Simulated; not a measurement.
# TaGe3: a trial structure relaxed, part 2 of 2

Where does TaGe3 go from the start given, BiF3 (D0_3) type (Fm-3m, No. 225)?

DFT PBE, scalar-relativistic, plane waves, PAW. The steps go on from the part before.

## (4) Relaxing cell and atoms

Input file input.yaml:

```yaml
crystal:
  lattice:
    - [0.0, 3.3222679118, 3.3222679118]
    - [3.3222679118, 0.0, 3.3222679118]
    - [3.3222679118, 3.3222679118, 0.0]
  atoms:
    - { symbol: Ta, position: [0.0, 0.0, 0.0] }
    - { symbol: Ge, position: [0.5, 0.5, 0.5] }
    - { symbol: Ge, position: [0.25, 0.25, 0.25] }
    - { symbol: Ge, position: [0.75, 0.75, 0.75] }
basis:
  ecutwfc: 420
kpoints:
  mp_grid: { grid: [12, 12, 12] }
hamiltonian:
  xc: pbe
scf:
  occupations: { method: gaussian, width: 0.1 }
output:
  forces: true
  stress: true
  eigenvalues: true
relax:
  adjacent_minimum: "off"
  f_tol: 0.01
  max_steps: 80
  cell: { stress_tol: 0.05 }
```

The run is started by

```sh
dft run input.yaml --threads 1 --pin off --max-ram 2560MiB --backend cpu --events-out ev --progress --plain --runs-dir out
```

Standard output:

```text
Warning: RAYON_NUM_THREADS=1 ignored (pool sized by the plan → 1); use --threads N
Engine: dft, aarch64-unknown-linux-gnu
Pseudopotentials: kind: paw
Pseudopotential: Ta, paw, valence charge 13, recommended cutoff 420 eV (normal), Ta.paw
Pseudopotential: Ge, paw, valence charge 14, recommended cutoff 420 eV (normal), Ge.paw
Functional definition: PBE
  parameter kappa = 0.804
  parameter beta = 0.06672455060314922
  exchange = pbe_x(kappa = kappa, mu = beta*pi^2/3)
  correlation = pbe_c(beta = beta)
Crystal: 4 atoms, lattice volume = 73.339 Å³
Basis set: ecut = 420 eV, 1459 PW (Γ), exchange–correlation on 64×64×64 points (8 copies of the dense FFT grid, shifted against one another)
Bands: 33, of which v1, the nominal top of the filled ones, is band 28 counted from 1 (27 counted from 0)
Symmetry: 48 space group operations
Space group: Fm-3m (ITA 225), of the structure as read, at distance tolerance 4.2e-5 Å
k-points: 72 of 1728
Non-local potential: Ta, projectors of the file, l = 0: 3, l = 1: 2, l = 2: 2, l = 3: 1
Non-local potential: Ge, projectors of the file, l = 0: 2, l = 1: 2, l = 2: 3, l = 3: 1
PAW form: soft (Blöchl's): semilocal exchange-correlation on the pseudo side does not see the compensation charge
PAW one-centre angular grid: Ta, 590 points (default); XC on 64 Gauss nodes
PAW one-centre angular grid: Ge, 590 points (default); XC on 64 Gauss nodes
Initial density: superposition of atomic densities (neutral atoms: chi_scale 0, normalization atom), corrected by the library's trained network
Initial wavefunctions: pseudopotential atomic-orbital guess
Functional: x = pbe(κ = 0.804, μ = 0.2195149727645171), c = pbe(β = 0.06672455060314922)
SCF iter   1: F=—  HF=-22815.250213 eV  |F-HF|=—  |Δ(HF+E_count)|=         —  Δρ=3.23e-3  dr2=1.04e-2  ethr=1.77e-3  ⟨swp⟩=5.4  Hψ=9969  notcnv=0
preconditioner: auto → Kerker (q_TF=auto, 2.601 Å⁻¹)  [metal: Δε(μ)=0.007 eV  Ē_g=19.345 eV  σ=0.100 eV  W_gap=0.04  n_scr=14 (ndim 8)  ℏωp=29.7 eV  f_vac=0.000  D(μ)=4.36/eV (n_scr^D=58)]
SCF iter   2: F=—  HF=-22815.249295 eV  |F-HF|=—  |Δ(HF+E_count)|=   9.18e-4  Δρ=1.95e-3  dr2=3.65e-3  ethr=1.89e-5  ⟨swp⟩=1.1  Hψ=2971  notcnv=0  defer=1
SCF iter   3: F=—  HF=-22815.248886 eV  |F-HF|=—  |Δ(HF+E_count)|=   4.09e-4  Δρ=6.63e-4  dr2=3.55e-4  ethr=6.63e-6  ⟨swp⟩=2.0  Hψ=3987  notcnv=0  defer=1
SCF iter   4: F=—  HF=-22815.248630 eV  |F-HF|=—  |Δ(HF+E_count)|=   2.57e-4  Δρ=1.89e-4  dr2=1.33e-5  ethr=6.45e-7  ⟨swp⟩=2.0  Hψ=4043  notcnv=0  defer=1
SCF iter   5: F=—  HF=-22815.248644 eV  |F-HF|=—  |Δ(HF+E_count)|=   1.45e-5  Δρ=3.83e-5  dr2=1.27e-6  ethr=2.43e-8  ⟨swp⟩=2.0  Hψ=4043  notcnv=0  defer=1
SCF iter   6: F=—  HF=-22815.248644 eV  |F-HF|=—  |Δ(HF+E_count)|=   1.55e-8  Δρ=1.60e-5  dr2=1.49e-7  ethr=2.30e-9  ⟨swp⟩=2.0  Hψ=4044  notcnv=0  defer=1
SCF iter   7: F=-22815.248644 eV  HF=-22815.248644 eV  |F-HF|=9.60e-9  |Δ(HF+E_count)|=   3.84e-8  Δρ=3.22e-6  dr2=3.54e-9  ethr=1.82e-10  ⟨swp⟩=5.8  Hψ=8345  notcnv=0
SCF 1 converged in 7 iterations: F = -22815.248644 eV  dr2 = 3.54e-9
relax step   1: F+E_penalty+E_count = -22815.24864426 eV  Δ(F+E_penalty+E_count) = +0.000e0 eV  max|allowed force component| = 4.163e-17 eV/Å  Δτ_max = 0.0000 Å  P = -1.375 GPa  Ω = 73.339 Å³  (7 SCF iters, dr2 threshold 1.00e-7 eV, accepted)
Crystal: 4 atoms, lattice volume = 71.022 Å³
Basis set: ecut = 420 eV, 1411 PW (Γ), exchange–correlation on 64×64×64 points (8 copies of the dense FFT grid, shifted against one another)
Initial density: handed on by an earlier stage of this run
Initial wavefunctions: those handed on with the density
iter 1 solved again at ethr=2.39e-5 eV; its pass at ethr=3.10e-3 eV (dr2=1.32e-2 eV) is discarded
SCF iter   1: F=—  HF=-22815.248041 eV  |F-HF|=—  |Δ(HF+E_count)|=         —  Δρ=2.59e-3  dr2=1.30e-2  ethr=2.39e-5  ⟨swp⟩=1.0  Hψ=10825  notcnv=0
preconditioner: auto → Kerker (q_TF=auto, 2.614 Å⁻¹)  [metal: Δε(μ)=0.006 eV  Ē_g=19.391 eV  σ=0.100 eV  W_gap=0.04  n_scr=14 (ndim 8)  ℏωp=30.2 eV  f_vac=0.000  D(μ)=4.45/eV (n_scr^D=58)]
SCF iter   2: F=—  HF=-22815.245942 eV  |F-HF|=—  |Δ(HF+E_count)|=   2.10e-3  Δρ=7.68e-4  dr2=8.89e-4  ethr=2.36e-5  ⟨swp⟩=2.0  Hψ=2641  notcnv=0
SCF iter   3: F=—  HF=-22815.245768 eV  |F-HF|=—  |Δ(HF+E_count)|=   1.74e-4  Δρ=3.13e-4  dr2=1.00e-4  ethr=1.62e-6  ⟨swp⟩=2.3  Hψ=3121  notcnv=0
SCF iter   4: F=—  HF=-22815.245768 eV  |F-HF|=—  |Δ(HF+E_count)|=   4.37e-7  Δρ=1.16e-4  dr2=8.63e-6  ethr=1.82e-7  ⟨swp⟩=2.0  Hψ=4064  notcnv=0
SCF iter   5: F=-22815.245764 eV  HF=-22815.245764 eV  |F-HF|=9.63e-8  |Δ(HF+E_count)|=   3.89e-6  Δρ=2.66e-5  dr2=3.44e-7  ethr=7.27e-10  ⟨swp⟩=3.8  Hψ=11593  notcnv=0
SCF 2 converged in 5 iterations: F = -22815.245764 eV  dr2 = 3.44e-7
relax step   2: F+E_penalty+E_count = -22815.24576403 eV  Δ(F+E_penalty+E_count) = +2.880e-3 eV  max|allowed force component| = 2.683e-16 eV/Å  Δτ_max = 0.0000 Å  P = +1.940 GPa  Ω = 71.022 Å³  energy of the carried Pulay correction = +5.481e-4 eV  (5 SCF iters, dr2 threshold 4.00e-7 eV, rejected (line search))
Crystal: 4 atoms, lattice volume = 72.360 Å³
iter 1 solved again at ethr=8.98e-6 eV; its pass at ethr=3.10e-3 eV (dr2=4.94e-3 eV) is discarded
SCF iter   1: F=—  HF=-22815.254072 eV  |F-HF|=—  |Δ(HF+E_count)|=         —  Δρ=1.55e-3  dr2=4.78e-3  ethr=8.98e-6  ⟨swp⟩=1.9  Hψ=10828  notcnv=0
preconditioner: auto → Kerker (q_TF=auto, 2.606 Å⁻¹)  [metal: Δε(μ)=0.001 eV  Ē_g=19.403 eV  σ=0.100 eV  W_gap=0.01  n_scr=14 (ndim 8)  ℏωp=29.9 eV  f_vac=0.000  D(μ)=4.33/eV (n_scr^D=50)]
SCF iter   2: F=—  HF=-22815.253295 eV  |F-HF|=—  |Δ(HF+E_count)|=   7.77e-4  Δρ=4.56e-4  dr2=3.37e-4  ethr=8.70e-6  ⟨swp⟩=2.0  Hψ=2648  notcnv=0
SCF iter   3: F=—  HF=-22815.253235 eV  |F-HF|=—  |Δ(HF+E_count)|=   6.05e-5  Δρ=1.74e-4  dr2=3.06e-5  ethr=6.13e-7  ⟨swp⟩=2.0  Hψ=2753  notcnv=0
SCF iter   4: F=—  HF=-22815.253245 eV  |F-HF|=—  |Δ(HF+E_count)|=   9.85e-6  Δρ=5.61e-5  dr2=2.02e-6  ethr=5.56e-8  ⟨swp⟩=2.0  Hψ=4081  notcnv=0
SCF iter   5: F=—  HF=-22815.253244 eV  |F-HF|=—  |Δ(HF+E_count)|=   4.61e-7  Δρ=1.39e-5  dr2=9.04e-8  ethr=3.66e-9  ⟨swp⟩=2.0  Hψ=4295  notcnv=0
SCF iter   6: F=—  HF=-22815.253244 eV  |F-HF|=—  |Δ(HF+E_count)|=   3.60e-9  Δρ=2.45e-6  dr2=5.26e-9  ethr=1.64e-10  ⟨swp⟩=2.0  Hψ=4373  notcnv=0
SCF iter   7: F=—  HF=-22815.253244 eV  |F-HF|=—  |Δ(HF+E_count)|=  9.17e-10  Δρ=8.32e-7  dr2=2.59e-10  ethr=9.57e-12  ⟨swp⟩=2.0  Hψ=4276  notcnv=0
SCF iter   8: F=—  HF=-22815.253244 eV  |F-HF|=—  |Δ(HF+E_count)|=  8.37e-11  Δρ=3.74e-7  dr2=1.12e-10  ethr=1.00e-12  ⟨swp⟩=4.8  Hψ=8512  notcnv=0
SCF iter   9: F=-22815.253244 eV  HF=-22815.253244 eV  |F-HF|=0.00e0  |Δ(HF+E_count)|=  2.55e-11  Δρ=9.65e-8  dr2=5.09e-12  ethr=1.00e-12  ⟨swp⟩=3.0  Hψ=8213  notcnv=0
SCF 3 converged in 9 iterations: F = -22815.253244 eV  dr2 = 5.09e-12
relax step   3: F+E_penalty+E_count = -22815.25324413 eV  Δ(F+E_penalty+E_count) = -4.600e-3 eV  max|allowed force component| = 2.035e-16 eV/Å  Δτ_max = 0.0000 Å  P = -0.040 GPa  Ω = 72.360 Å³  energy of the carried Pulay correction = +2.295e-4 eV  (9 SCF iters, accepted)
Initial wavefunctions: pseudopotential atomic-orbital guess (no wavefunctions were taken with the density)
iter 1 solved again at ethr=8.55e-9 eV; its pass at ethr=3.10e-3 eV (dr2=4.70e-6 eV) is discarded
SCF iter   1: F=—  HF=-22815.252998 eV  |F-HF|=—  |Δ(HF+E_count)|=         —  Δρ=1.35e-5  dr2=1.90e-8  ethr=8.55e-9  ⟨swp⟩=3.7  Hψ=16109  notcnv=0
preconditioner: auto → Kerker (q_TF=auto, 2.606 Å⁻¹)  [metal: Δε(μ)=0.003 eV  Ē_g=19.374 eV  σ=0.100 eV  W_gap=0.01  n_scr=14 (ndim 8)  ℏωp=29.9 eV  f_vac=0.000  D(μ)=4.36/eV (n_scr^D=58)]
SCF iter   2: F=—  HF=-22815.253015 eV  |F-HF|=—  |Δ(HF+E_count)|=   1.70e-5  Δρ=9.19e-6  dr2=1.99e-8  ethr=3.46e-11  ⟨swp⟩=2.0  Hψ=4086  notcnv=0
SCF iter   3: F=—  HF=-22815.253015 eV  |F-HF|=—  |Δ(HF+E_count)|=   9.93e-9  Δρ=3.51e-6  dr2=2.98e-9  ethr=3.46e-11  ⟨swp⟩=2.7  Hψ=4008  notcnv=0
SCF iter   4: F=—  HF=-22815.253015 eV  |F-HF|=—  |Δ(HF+E_count)|=  3.67e-10  Δρ=4.78e-7  dr2=1.11e-10  ethr=5.42e-12  ⟨swp⟩=3.0  Hψ=4450  notcnv=0
SCF iter   5: F=-22815.253015 eV  HF=-22815.253015 eV  |F-HF|=7.28e-12  |Δ(HF+E_count)|=  4.00e-11  Δρ=1.19e-7  dr2=1.28e-11  ethr=1.00e-12  ⟨swp⟩=4.2  Hψ=8316  notcnv=0
SCF 4 converged in 5 iterations: F = -22815.253015 eV  dr2 = 1.28e-11
relax step   4: F+E_penalty+E_count = -22815.25301497 eV  Δ(F+E_penalty+E_count) = +2.292e-4 eV  max|allowed force component| = 2.405e-16 eV/Å  Δτ_max = 0.0000 Å  P = -0.041 GPa  Ω = 72.360 Å³  stress off target by 4.11e-2 GPa  SCF on the basis re-selected at this cell (its energy is not comparable with the rows above)  (5 SCF iters)
basis re-selected at this cell: Δ(F+E_penalty+E_count) = +2.292e-4 eV, ΔP = -0.001 GPa vs the last step (what re-selecting the basis moved, of the pressure what is left beyond the Pulay correction that the steps carried, after the strain that the cell walked since its last selection, with what the two solves' SCF thresholds leave and, on support functions, any second-order correction that the steps lacked; it is no measure of the basis error at this ecutwfc). This SCF's stress stands 4.11e-2 GPa from its target on what of the cell is left free (relax.cell.stress_tol is 5.00e-2 GPa) and its largest allowed force component is 2.41e-16 eV/Å (relax.f_tol is 1.00e-2 eV/Å): within both
SCF converged after 5 iterations
Free energy (F): -22815.253015 eV
Harris-Foulkes:  -22815.253015 eV  (|F-HF|=7.28e-12)
Internal energy: -22815.231211 eV  (E = F + TS)
E sigma→0 (E₀):  -22815.242113 eV
Entropy (-TS):   -0.021804 eV (-5.451 meV/atom)
Fermi energy:    13.597756 eV
--- Per-component energies (eV) ---
  E_band       = -408.007767
  E_kinetic    = 697.572844
  E_local      = -6842.679198  (includes V_loc(G=0)·N_el)
  E_nonlocal   = 1262.982451
  E_hartree    = 2954.296611
  E_xc         = -445.312319
  E_vxc        = -397.890523  (∫ρ·V_xc dr)
  E_paw        = -14447.959952  (= ΣΔE_a)
  E_vpaw       = -1036.587761  (= ΣTr[D̂ρ^β])
  E_aug_tail   = 0.000956  (compensation charges beyond the density's cutoff)
  E_ewald      = -5994.132605
  E_smearing   = -0.021804  (= −TS)
  E_closure    = 0.000000  (closes the sum)
  Σ components = -22815.253015   (vs F -22815.253015, Δ=0.00e0)
--- Forces (eV/Å), atoms counted from 1 ---
  atom   1  Ta     0.00000000     0.00000000    -0.00000000
  atom   2  Ge    -0.00000000     0.00000000     0.00000000
  atom   3  Ge    -0.00000000     0.00000000     0.00000000
  atom   4  Ge     0.00000000    -0.00000000    -0.00000000
  max |Σ_I F_I| component: 7.40e-17 eV/Å
--- Stress (GPa, compression-positive) ---
       -0.041121      -0.000000      -0.000000
       -0.000000      -0.041121      -0.000000
       -0.000000       0.000000      -0.041121
  P = ⅓ Tr σ = -0.0411 GPa (-0.411 kbar)
--- Band table (eV; the first three rows and the last of 72) ---
  k-point 0: bands = ["-54.6588", "-21.1461", "-21.1461", "-21.1461", "-11.1142", "-11.1142", "-11.1142", "-11.1061", "-11.1061", "-10.7224", "-10.7224", "-10.7196", "-10.7196", "-10.7196", "-10.6926", "-10.6926", "-10.6926", "-10.6667", "-10.6667", "0.8106", "8.0419", "9.7931", "9.9203", "9.9203", "9.9203", "12.2702", "12.2702", "12.2702", "13.1696", "13.1696", "16.0729", "16.0729", "16.0729"]
  k-point 1: bands = ["-54.6588", "-21.1466", "-21.1462", "-21.1462", "-11.1143", "-11.1143", "-11.1141", "-11.1058", "-11.1058", "-10.7219", "-10.7219", "-10.7195", "-10.7189", "-10.7189", "-10.6931", "-10.6929", "-10.6929", "-10.6677", "-10.6677", "0.8855", "7.6938", "9.4075", "9.9193", "9.9193", "10.2843", "12.0097", "12.0097", "12.8836", "13.5737", "13.5737", "15.3706", "15.9251", "15.9251"]
  k-point 2: bands = ["-54.6588", "-21.1481", "-21.1464", "-21.1464", "-11.1147", "-11.1147", "-11.1140", "-11.1051", "-11.1051", "-10.7202", "-10.7202", "-10.7186", "-10.7169", "-10.7169", "-10.6952", "-10.6936", "-10.6936", "-10.6705", "-10.6705", "1.1086", "6.9485", "8.7935", "9.8907", "9.8907", "11.0918", "11.7226", "11.7226", "13.9250", "14.2839", "14.2839", "14.4222", "15.5591", "15.5591"]
  k-point 71: bands = ["-54.6587", "-21.1513", "-21.1513", "-21.1488", "-11.1172", "-11.1147", "-11.1147", "-11.1032", "-11.1007", "-10.7176", "-10.7172", "-10.7132", "-10.7132", "-10.7044", "-10.7025", "-10.7025", "-10.6914", "-10.6805", "-10.6805", "4.2819", "4.6461", "4.6461", "7.5552", "11.1801", "11.1801", "12.9366", "13.1741", "13.4516", "14.7337", "15.9270", "15.9270", "17.0985", "17.1691"]
--- Relaxed structure (3 steps of the walk, 2 accepted, 1 SCFs on fresh bases) ---
  F+E_penalty+E_count = -22815.25301497 eV   max|allowed force component| = 2.405e-16 eV/Å   (the final SCF, on the basis selected at the relaxed cell)
  cell:  # Å, volume = 72.3597 Å³
    - [5.09537203289559e-35, 3.307416473196996, 3.307416473196996]
    - [3.307416473196996, -3.821529024671693e-35, 3.307416473196996]
    - [3.307416473196996, 3.307416473196996, -3.821529024671693e-35]
  atoms:
    - { symbol: Ta, position: [2.9173874628096245e-35, -3.1287376541645266e-35, -1.0982661729335067e-35] }
    - { symbol: Ge, position: [0.5000000000000001, 0.5000000000000001, 0.5000000000000001] }
    - { symbol: Ge, position: [0.25000000000000006, 0.25000000000000006, 0.25000000000000006] }
    - { symbol: Ge, position: [0.75, 0.75, 0.75] }
```

Wall time 49 s (1 thread of Arm Neoverse V1, shared host); peak memory 0.44 GiB.

The steps of the relaxation:

```
step  E - E(step 1) (eV/cell)  largest force component (eV/Å)  pressure (GPa)  volume (Å³)
   1                   0.0000                          0.0000           -1.38        73.34
   2                   0.0029                          0.0000            1.94        71.02
   3                  -0.0046                          0.0000           -0.04        72.36
   4                  -0.0044                          0.0000           -0.04        72.36
```

Step 1 is the start. Step 4 repeats the geometry before it on a plane-wave basis chosen anew for that cell, so its energy need not be comparable with the rows above. Step 2 was tried and not accepted.

Lengths and angles in the start's conventional setting:

|  | before | after | change |
| --- | --- | --- | --- |
| a (Å) | 6.645 | 6.615 | -0.4 % |
| b (Å) | 6.645 | 6.615 | -0.4 % |
| c (Å) | 6.645 | 6.615 | -0.4 % |
| volume (Å³/atom) | 18.33 | 18.09 | -1.3 % |
| shortest distance (Å) | 2.877 | 2.864 | -0.4 % |
| space group (0.01 Å) | Fm-3m | Fm-3m | same |

Forces and stress were held to the start's 48 operations: a distortion of lower symmetry was not tested.

## (5) Variant: starting moments, spin_polarized true

Input file input.yaml:

```yaml
crystal:
  lattice:
    - [0.0, 3.3222679118, 3.3222679118]
    - [3.3222679118, 0.0, 3.3222679118]
    - [3.3222679118, 3.3222679118, 0.0]
  atoms:
    - { symbol: Ta, position: [0.0, 0.0, 0.0], spin: 0.2 }
    - { symbol: Ge, position: [0.5, 0.5, 0.5], spin: 0.2 }
    - { symbol: Ge, position: [0.25, 0.25, 0.25], spin: 0.2 }
    - { symbol: Ge, position: [0.75, 0.75, 0.75], spin: 0.2 }
basis:
  ecutwfc: 420
kpoints:
  mp_grid: { grid: [12, 12, 12] }
hamiltonian:
  xc: pbe
scf:
  occupations: { method: gaussian, width: 0.1 }
output:
  forces: true
  eigenvalues: true
  stress: true
relax:
  adjacent_minimum: "off"
  f_tol: 0.01
  max_steps: 80
  cell: { stress_tol: 0.05 }
magnetization:
  spin_polarized: true
```

The run is started by

```sh
dft run input.yaml --threads 1 --pin off --max-ram 2560MiB --backend cpu --events-out ev --progress --plain --runs-dir out
```

Standard output, cut to the lines that bear on the results:

```text
Warning: RAYON_NUM_THREADS=1 ignored (pool sized by the plan → 1); use --threads N
[...]
Pseudopotentials: kind: paw
Pseudopotential: Ta, paw, valence charge 13, recommended cutoff 420 eV (normal), Ta.paw
Pseudopotential: Ge, paw, valence charge 14, recommended cutoff 420 eV (normal), Ge.paw
Functional definition: PBE
[...]
Crystal: 4 atoms, lattice volume = 73.339 Å³
Basis set: ecut = 420 eV, 1459 PW (Γ), exchange–correlation on 64×64×64 points (8 copies of the dense FFT grid, shifted against one another)
Bands: 34, of which v1, the nominal top of the filled ones, is band 28 counted from 1 (27 counted from 0)
Symmetry: 48 space group operations
Space group: Fm-3m (ITA 225), of the structure as read, at distance tolerance 4.2e-5 Å
Magnetic group: BNS 225.116 (UNI 1618), of the structure as read, at distance tolerance 4.2e-5 Å
k-points: 72 of 1728
[...]
Starting moments: Σ|m| = 0.8 μB on 4 of 4 sites
[...]
WARN: the starting moments were not kept: the SCF closed with an absolute magnetisation of 8.6e-5 μB, where they sum to 0.8 μB in size (4 sites). That is at most 0.1 of that sum. Measured as dr2_m measures the in/out step, that magnetisation stands 8.3e-10 eV from none, at or under the [...]
  atom   3  Ge    -0.00000000    -0.00000000    -0.00000000
  atom   4  Ge     0.00000000     0.00000000     0.00000000
[...]
--- Stress (GPa, compression-positive) ---
       -0.040874      -0.000000      -0.000000
       -0.000000      -0.040874      -0.000000
       -0.000000       0.000000      -0.040874
  P = ⅓ Tr σ = -0.0409 GPa (-0.409 kbar)
--- Band table (eV; the first three rows and the last of 144) ---
[...]
--- Relaxed structure (3 steps of the walk, 2 accepted, 1 SCFs on fresh bases) ---
  F+E_penalty+E_count = -22815.25301505 eV   max|allowed force component| = 3.238e-16 eV/Å   (the final SCF, on the basis selected at the relaxed cell)
  cell:  # Å, volume = 72.3595 Å³
    - [-2.1655331139806256e-34, 3.3074137829112686, 3.3074137829112686]
    - [3.3074137829112686, -1.8470723619246513e-34, 3.3074137829112686]
    - [3.3074137829112686, 3.3074137829112686, -1.9107645123358472e-35]
  atoms:
    - { symbol: Ta, position: [8.001114387006993e-35, -7.714281984453912e-35, -7.744474868933183e-35] }
    - { symbol: Ge, position: [0.49999999999999994, 0.49999999999999994, 0.49999999999999994] }
    - { symbol: Ge, position: [0.24999999999999997, 0.24999999999999997, 0.24999999999999997] }
    - { symbol: Ge, position: [0.75, 0.75, 0.75] }
```

Wall time 2.7 min (1 thread of Arm Neoverse V1, shared host); peak memory 0.55 GiB.

```csv
run,ending,energy change,pressure (GPa),gap (eV),force (eV/Å),cycles,time
step 4,converged,0,0.0,0.00,0.00,-,49 s
variant,converged,0.0 meV/atom,0.0,0.00,0.00,-,2.7 min
```

With the changed spin polarisation the energy stays within 0.5 meV/atom: no moment survives, so both runs end on the same non-magnetic state.

## (6) Results

What follows sums up all 2 parts. Changes of volume or cell count from the first structure of part 1.

Formation energies count from the elements, computed with the same settings in runs not shown here.

```
                          quantity                                                                      value
               cell (conventional)  a = 6.615 Å, b = 6.615 Å, c = 6.615 Å, α = 90.00°, β = 90.00°, γ = 90.00°
                       space group                                                            Fm-3m (No. 225)
                            volume                                                              18.09 Å³/atom
                   gap on the mesh                                                               none (metal)
formation energy from the elements                                                             +0.488 eV/atom
```

What this shows: The space group stayed Fm-3m, and from the first guess the volume went from 19.96 to 18.09 Å³/atom. The formation energy of +0.49 eV/atom is positive, so the elements lie lower than this structure; another structure of the compound can lie lower. Spin-orbit coupling is left out for Ta.
